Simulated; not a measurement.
**UBLYP/STO-3G run of CF3 (trifluoromethyl radical)**

Aim: the electronic atomisation energy of CF3 (trifluoromethyl radical) at UBLYP/STO-3G, from 3 runs. 

The calculation is run with an electronic-structure code.

31 further runs of the same task are left out: 6 that didn't finish, 25 set aside as unsound or not needed.

## 1. The system as given

CF3: 4 atoms, total charge 0, spin state doublet. SMILES: `F[C](F)F`. The shape is that of a PBE0-D4/def2-TZVP optimisation.

Bond lengths: F1–C2 1.313 Å, C2–F3 1.313 Å, C2–F4 1.313 Å. Angles: F1–C2–F3 111.4°, F1–C2–F4 111.4°, F3–C2–F4 111.4°.

## 2. A single-point energy at UBLYP/STO-3G

The input, job.yaml:

```yaml
crystal:
  periodic: [false, false, false]
  atoms:
    - {symbol: F, position_ang: [-1.227500, 0.024900, 0.265400]}
    - {symbol: C, position_ang: [-0.039500, -0.059500, -0.286700]}
    - {symbol: F, position_ang: [0.658900, -1.044900, 0.227300]}
    - {symbol: F, position_ang: [0.608100, 1.079500, -0.205900]}
basis:
  gaussian: {orbitals: STO-3G}
magnetization: {spin_polarized: true, initial_magnetization: 1}
hamiltonian: {xc: {name: BLYP}}
accuracy: high
```

Command:

```sh
$ dft run job.yaml --threads 1 --pin off --max-ram 2610MiB --events-out events.jsonl --progress --plain --runs-dir runs
```

The program printed:

```text
Warning: RAYON_NUM_THREADS=1 ignored (pool sized by the plan → 1); use --threads N
Functional definition: BLYP
  name "BLYP"
  parameter beta = 0.0042
  parameter a = 0.04918
  parameter b = 0.132
  parameter c = 0.2533
  parameter d = 0.349
  exchange = b88_x(beta = beta)
  correlation = lyp_c(a = a, b = b, c = c, d = d)
366 factors; integrals over basis functions are off by at most 4.2e-8 eV
mean field evaluation 1: about -9050.9985 eV, gradient 8.5e0 eV
mean field evaluation 2: about -9050.9657 eV, gradient 9.8e0 eV
mean field evaluation 4: about -9051.4988 eV, gradient 4.1e-2 eV
mean field evaluation 8: about -9051.4494 eV, gradient 4.1e-3 eV
mean field evaluation 16: about -9051.4494 eV, gradient 4.6e-9 eV
mean field -9051.44939568 eV, -332.6346299984 hartree, gradient 7.2e-9 eV, S^2 0.750339; 0 other end points of the search recorded, 0 dependent functions left out
reference -9051.44941606 eV, -332.6346307476 hartree; 17, 16 occupied and 3, 4 virtual orbitals, 366 factors
Total energy: -9051.44941606 eV, -332.6346307476 hartree
```

Run time: 1.5 s. Hardware: 1 thread of Arm Neoverse V2, shared host; peak memory 0.12 GiB.

## 3. The C atom, same level

The input, run.yaml:

```yaml
crystal:
  periodic: [false, false, false]
  atoms:
    - symbol: C
      position_ang: [0.000000, 0.000000, 0.000000]
basis:
  gaussian:
    orbitals: STO-3G
accuracy: high
hamiltonian:
  xc: {name: BLYP}
magnetization:
  spin_polarized: true
  initial_magnetization: 2
```

Run the same way, it converges to -37.33296 Eh (log not shown).

## 4. The F atom at the same level

The input, input.yaml:

```yaml
basis:
  gaussian:
    orbitals: STO-3G
crystal:
  periodic: [false, false, false]
  atoms:
    - symbol: F
      position_ang: [0.000000, 0.000000, 0.000000]
magnetization:
  spin_polarized: true
  initial_magnetization: 1
hamiltonian:
  xc: {name: BLYP}
accuracy: high
```

Run the same way, it converges to -98.23564 Eh (log not shown).

## 5. Results

At UBLYP/STO-3G:

| quantity | value |
| --- | --- |
| molecule: total energy | -332.63463 Eh |
| molecule: ⟨S²⟩ | 0.750 |
| C atom: total energy | -37.33296 Eh |
| C atom: ⟨S²⟩ | 2.000 |
| F atom: total energy | -98.23564 Eh |
| F atom: ⟨S²⟩ | 0.750 |
| electronic atomisation energy | 16.184 eV |

In words: Taking the molecule apart into free atoms costs 16.18 eV (1562 kJ/mol), before zero-point energy and without spin-orbit coupling. In a minimal basis such a difference can be off by several eV, whatever the method.
